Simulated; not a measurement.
# Ti3Cd: the cost of one run

Computed with an electronic-structure code (DFT PBE, scalar-relativistic, plane waves, PAW, unless a step's input says otherwise).

**1. The system as given**

It takes space group P-6m2 (No. 187, hexagonal). The conventional cell has a = 3.170 Å, b = 3.170 Å, c = 10.078 Å, α = 90.00°, β = 90.00°, γ = 120.00°. Around Ti (site symmetry -6m2) lie 12 Ti at 3.02 to 3.17 Å. Ti (site symmetry 3m) has 9 Ti at 3.02 to 3.17 Å and 3 Cd at 3.21 Å in its first shell of neighbours. Around Cd (site symmetry -6m2) lie 6 Cd at 3.17 Å and 6 Ti at 3.21 Å.

As a file:

```
Ti Cd
1.0
     3.16957    0.00000    0.00000
    -1.58478    2.74493    0.00000
     0.00000    0.00000   10.07810
Ti Cd
3 1
Cartesian
  0.0000 0.0000 5.0390
  1.5848 0.9150 2.6408
  1.5848 0.9150 7.4373
  0.0000 0.0000 0.0000
```

Recipe of the guess: species swapped into a database cell of TbZr3 (P-6m2, No. 187), with Cd on the Tb sites and Ti on the Zr sites. Lengths come from tabulated atomic sizes and are only a guess.

**2. A first look at the guess**

Input file input.yaml:

```yaml
crystal:
  lattice:
    - [3.16956779, 0.0, 0.0]
    - [-1.58478389, 2.74492622, 0.0]
    - [0.0, 0.0, 10.07809724]
  atoms:
    - { symbol: Ti, position: [0.0, 0.0, 0.5] }
    - { symbol: Ti, position: [0.66666667, 0.33333333, 0.26203352] }
    - { symbol: Ti, position: [0.66666667, 0.33333333, 0.73796648] }
    - { symbol: Cd, position: [0.0, 0.0, 0.0] }
basis:
  ecutwfc: 420
kpoints:
  mp_grid: { grid: [6, 6, 2] }
hamiltonian:
  xc: pbe
scf:
  occupations: { method: gaussian, width: 0.1 }
  lower_state_search: "off"
output:
  forces: true
  stress: true
  eigenvalues: true
```

The run is started by

```sh
dft run input.yaml --threads 1 --pin off --max-ram 2560MiB --backend cpu --events-out ev --progress --plain --runs-dir out
```

Q: Estimate wall time and peak memory on 1 thread of INTEL XEON PLATINUM 8581C at 2.30GHz (Emerald Rapids), shared host.

About 1.7 s, with a peak of 0.39 GiB.
